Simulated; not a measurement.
**A series on the perovskite structure: CsScO3, CsYO3, CsLaO3, CsLuO3: table of relaxed lattice constants and trends**

The task is a table of relaxed lattice constants and trends, for a series on the perovskite structure: CsScO3, CsYO3, CsLaO3, CsLuO3.

Computed with the Python package of the program. Level of theory: DFT LDA, plane waves, PAW.

## Step 1: The system

CsScO3 Pm-3m: It takes space group Pm-3m (No. 221, cubic). The conventional cell has a = 4.570 Å, b = 4.570 Å, c = 4.570 Å, α = 90.00°, β = 90.00°, γ = 90.00°. Cs (site symmetry m-3m) has 12 O at 3.23 Å as nearest neighbours. Around Sc (site symmetry m-3m) lie 6 O at 2.28 to 2.29 Å. O (site symmetry 4/mmm) has 2 Sc at 2.29 Å and 4 Cs at 3.23 Å as nearest neighbours.

CsYO3 Pm-3m: The structure is cubic, space group Pm-3m (No. 221). Conventional cell: a = 4.670 Å, b = 4.670 Å, c = 4.670 Å, α = 90.00°, β = 90.00°, γ = 90.00°. Around Cs (site symmetry m-3m) lie 12 O at 3.30 Å. Y (site symmetry m-3m) has 6 O at 2.33 Å as nearest neighbours. O (site symmetry 4/mmm) has 2 Y at 2.33 Å and 4 Cs at 3.30 Å as nearest neighbours.

CsLaO3 Pm-3m: It takes space group Pm-3m (No. 221, cubic). The conventional cell has a = 4.770 Å, b = 4.770 Å, c = 4.770 Å, α = 90.00°, β = 90.00°, γ = 90.00°. Cs (site symmetry m-3m) is surrounded by 12 O at 3.37 Å. La (site symmetry m-3m) has 6 O at 2.38 Å as nearest neighbours. O (site symmetry 4/mmm) has 2 La at 2.38 Å and 4 Cs at 3.37 Å as nearest neighbours.

CsLuO3 Pm-3m: Symmetry: Pm-3m, No. 221, cubic system. The conventional cell has a = 4.660 Å, b = 4.660 Å, c = 4.660 Å, α = 90.00°, β = 90.00°, γ = 90.00°. Cs (site symmetry m-3m) is surrounded by 12 O at 3.30 Å. Lu (site symmetry m-3m) has 6 O at 2.33 Å as nearest neighbours. O (site symmetry 4/mmm) has 2 Lu at 2.33 Å and 4 Cs at 3.30 Å as nearest neighbours.

The script holds or builds the structure itself.

## Step 2: The code

The input, series_cssco3.py:

```python
"""Element substitution on the perovskite prototype."""

import csv

import dft
import numpy as np

XC = "lda"
SCF_TOL = 1e-07
CUTOFF_EV = 500
KSPACING = 0.27
OCCUPATIONS = "fermi_dirac"
WIDTH_EV = 0.05


def perovskite(first, second, third, a):
    return (
        dft.Lattice.cubic(a)
        .space_group(221)
        .atom(first, [0, 0, 0])
        .atom(second, [0.5, 0.5, 0.5])
        .atom(third, [0.5, 0.5, 0])
    )


def run_phase(name, crystal, relax=True):
    calc = (
        crystal.calculation()
        .functional(XC)
        .scf(tolerance=SCF_TOL)
        .basis(CUTOFF_EV)
        .kpoints(spacing=KSPACING)
        .occupations(OCCUPATIONS, width=WIDTH_EV)
        .stress()
        .band_table()
    )
    if relax:
        calc = calc.relax(force_tolerance=0.02, max_steps=40, cell=True)
    return calc.run()

def bulk_modulus(name, outcome, step=0.02):
    # B = -V dP/dV from the pressures of two uniformly scaled cells, atoms held at their fractions
    pressure = []
    for factor in (1 - step, 1.0, 1 + step):
        cell = dft.Crystal(lattice=dft.Lattice.of(outcome.lattice.cell_ang * factor ** (1 / 3)))
        for site in outcome.report["lattice"]["sites"]:
            cell = cell.atom(site["symbol"], site["position_frac"])
        pressure.append(np.trace(run_phase(name, cell, relax=False).report["stress_gpa"]) / 3)
    slope, bend = (pressure[0] - pressure[2]) / (2 * step), abs(pressure[0] + pressure[2] - 2 * pressure[1])
    # a jump of mesh or basis between the cells shows as a kink: no modulus then
    return float(slope) if bend < 12 * step**2 * abs(slope) + 0.15 and abs(pressure[1]) < 1.5 else float("nan")


def volume_per_atom(outcome):
    return abs(np.linalg.det(outcome.lattice.cell_ang)) / len(outcome.lattice.sites)

# the lattice constants below are starting guesses
phases = {}
phases["CsScO3"] = perovskite("Cs", "Sc", "O", 4.57)
phases["CsYO3"] = perovskite("Cs", "Y", "O", 4.67)
phases["CsLaO3"] = perovskite("Cs", "La", "O", 4.77)
phases["CsLuO3"] = perovskite("Cs", "Lu", "O", 4.66)

done = {}
for name, crystal in phases.items():
    try:
        done[name] = run_phase(name, crystal)
    except dft.NonConvergedError as error:
        print(name, "did not converge:", str(error)[:120])

rows = [(name, float(np.linalg.norm(o.lattice.cell_ang[0])), volume_per_atom(o), bulk_modulus(name, o)) for name, o in done.items()]
with open("series.csv", "w", newline="") as handle:
    writer = csv.writer(handle)
    writer.writerow(["compound", "a (A)", "V (A^3/atom)", "B (GPa)"])
    writer.writerows([round(v, 4) if isinstance(v, float) else v for v in row] for row in rows)
print(open("series.csv").read())
```

## Step 3: The calls as engine input

The package turns the script's settings into the engine's input (first run):

```yaml
crystal:
  lattice:
    bravais: cubic
    a: 4.57
  space_group: 221
  atoms:
    - { symbol: Cs, position: [0.0, 0.0, 0.0] }
    - { symbol: Sc, position: [0.5, 0.5, 0.5] }
    - { symbol: O, position: [0.5, 0.5, 0.0] }
basis:
  ecutwfc: 500.0
kpoints:
  mp_grid:
    kspacing: 0.27
hamiltonian:
  xc: lda
scf:
  convergence:
    dr2_threshold: 1.0e-07
  occupations:
    method: fermi_dirac
    width: 0.05
relax:
  f_tol: 0.02
  max_steps: 40
  cell: {}
output:
  stress: true
  eigenvalues: true
```

## Step 4: The run

Launch:

```console
$ python series_cssco3.py
```

Log:

```text
DeckWarning: relax.cell: scf.convergence.dr2_threshold = 1e-7 eV (the SCF's general default) is looser than the 5e-10 eV advised for a relaxation that steers and ends on the stress (1e-10 eV for each atom of the cell: 5). What an SCF threshold leaves in a [...]
DeckWarning: output.stress: scf.convergence.dr2_threshold = 1e-7 eV (the SCF's general default) is looser than the 5e-10 eV advised for a printed stress (1e-10 eV for each atom of the cell: 5). What an SCF threshold leaves in a stress goes as its square root, [...]
compound,a (A),V (A^3/atom),B (GPa)
CsScO3,4.1716,14.5195,105.4213
CsYO3,4.4176,17.2417,80.9762
CsLaO3,4.5204,18.474,44.3987
CsLuO3,4.2865,15.752,92.927
```

(Warnings from the package without file and line, shortened.)

It took 1.9 min on 1 thread of Arm Neoverse V1, shared host; peak memory 0.49 GiB.

## Step 5: The engine's runs

One row for each of the 16 runs:

```csv
run,kind of run,system,energy (eV/atom),final volume (Å³/atom),pressure (GPa),SCF cycles in all,CPU time (s)
1,relaxation,CsScO3 (5 atoms),-1852.2667,14.52,-0.02,40,24
2,relaxation,CsYO3 (5 atoms),-2183.5517,17.24,-0.02,34,11
3,relaxation,CsLaO3 (5 atoms),-2649.6465,18.47,-0.01,27,11
4,relaxation,CsLuO3 (5 atoms),-4333.1064,15.75,-0.03,48,21
5,single point,CsScO3 (5 atoms),-1852.2648,14.23,2.20,7,2.5
6,single point,CsScO3 (5 atoms),-1852.2667,14.52,-0.02,7,2.5
7,single point,CsScO3 (5 atoms),-1852.2648,14.81,-2.02,6,2.4
8,single point,CsYO3 (5 atoms),-2183.5482,16.90,1.85,8,3.7
9,single point,CsYO3 (5 atoms),-2183.5504,17.24,0.16,8,3.5
10,single point,CsYO3 (5 atoms),-2183.5490,17.59,-1.39,8,3.5
11,single point,CsLaO3 (5 atoms),-2649.6377,18.10,-0.15,8,4.1
12,single point,CsLaO3 (5 atoms),-2649.6363,18.47,-1.09,8,4.1
13,single point,CsLaO3 (5 atoms),-2649.6328,18.84,-1.92,8,4.3
14,single point,CsLuO3 (5 atoms),-4333.1010,15.44,2.08,9,4.4
15,single point,CsLuO3 (5 atoms),-4333.1032,15.75,0.13,10,4.5
16,single point,CsLuO3 (5 atoms),-4333.1017,16.07,-1.63,14,5.6
```

Energies are free energies F = E - TS of the smeared occupations. Totals carry meaning only in balanced differences at one level of theory.

## Step 6: How the relaxation of run 2 went

Step by step:

| step | energy from step 1 (eV/cell) | largest force component (eV/Å) | pressure (GPa) | volume (Å³) |
| --- | --- | --- | --- | --- |
| 1 | 0.0000 | 0.0000 | -9.84 | 101.85 |
| 2 | -0.5437 | 0.0000 | -1.32 | 87.67 |
| 3 | -0.5495 | 0.0000 | 0.36 | 85.82 |
| 4 | -0.5499 | 0.0000 | -0.01 | 86.21 |
| 5 | -0.5496 | 0.0000 | -0.02 | 86.21 |

Step 1 is the start. Step 5 repeats the geometry before it on a plane-wave basis chosen anew for that cell, so its energy need not be comparable with the rows above.

|  | before | after | change |
| --- | --- | --- | --- |
| a (Å) | 4.670 | 4.418 | -5.4 % |
| b (Å) | 4.670 | 4.418 | -5.4 % |
| c (Å) | 4.670 | 4.418 | -5.4 % |
| volume (Å³/atom) | 20.37 | 17.24 | -15.4 % |
| shortest distance (Å) | 2.335 | 2.209 | -5.4 % |
| space group (0.01 Å) | Pm-3m | Pm-3m | same |

Forces and stress were held to the start's 48 operations: a distortion of lower symmetry was not tested.

## Step 7: How the relaxation of run 3 went

The steps of the relaxation:

| step | energy from step 1 (eV/cell) | largest force component (eV/Å) | pressure (GPa) | volume (Å³) |
| --- | --- | --- | --- | --- |
| 1 | 0.0000 | 0.0000 | -8.12 | 108.53 |
| 2 | -0.4569 | 0.0000 | -0.61 | 93.42 |
| 3 | -0.4590 | 0.0000 | 0.00 | 92.37 |
| 4 | -0.4586 | 0.0000 | -0.01 | 92.37 |

Step 1 is the start. Step 4 repeats the geometry before it on a plane-wave basis chosen anew for that cell, so its energy need not be comparable with the rows above.

|  | before | after | change |
| --- | --- | --- | --- |
| a (Å) | 4.770 | 4.520 | -5.2 % |
| b (Å) | 4.770 | 4.520 | -5.2 % |
| c (Å) | 4.770 | 4.520 | -5.2 % |
| volume (Å³/atom) | 21.71 | 18.47 | -14.9 % |
| shortest distance (Å) | 2.385 | 2.260 | -5.2 % |
| space group (0.01 Å) | Pm-3m | Pm-3m | same |

The run keeps the 48 symmetry operations of the start, so it could not have lowered the symmetry.

## Step 8: What came out

```
                                   quantity                 value
                              runs compared                    16
CsScO3 (run 1): relaxed volume, space group  14.52 Å³/atom, Pm-3m
 CsYO3 (run 2): relaxed volume, space group  17.24 Å³/atom, Pm-3m
CsLaO3 (run 3): relaxed volume, space group  18.47 Å³/atom, Pm-3m
CsLuO3 (run 4): relaxed volume, space group  15.75 Å³/atom, Pm-3m
```

What this shows: From smallest to largest: CsScO3 (14.52 Å³), CsLuO3 (15.75 Å³), CsYO3 (17.24 Å³) and CsLaO3 (18.47 Å³). The largest is 27 % above the smallest. In run 2, the volume shrank by 15.4 % over 3 moves, and the space group stayed Pm-3m. In run 3, the volume shrank by 14.9 % over 2 moves, and the space group stayed Pm-3m. What to keep in mind:
- Spin is left out of this run.
- For the metals among these cells the mesh is coarse, so their volumes and pressures are rough.
- The bulk modulus is taken at fixed shape and positions, an upper value where these are free.
- Pressure is positive in compression.
- The cells are built on a prototype by substitution; a member may or may not take this structure in nature. Whether this is the phase that is stable at ambient conditions was not tested.
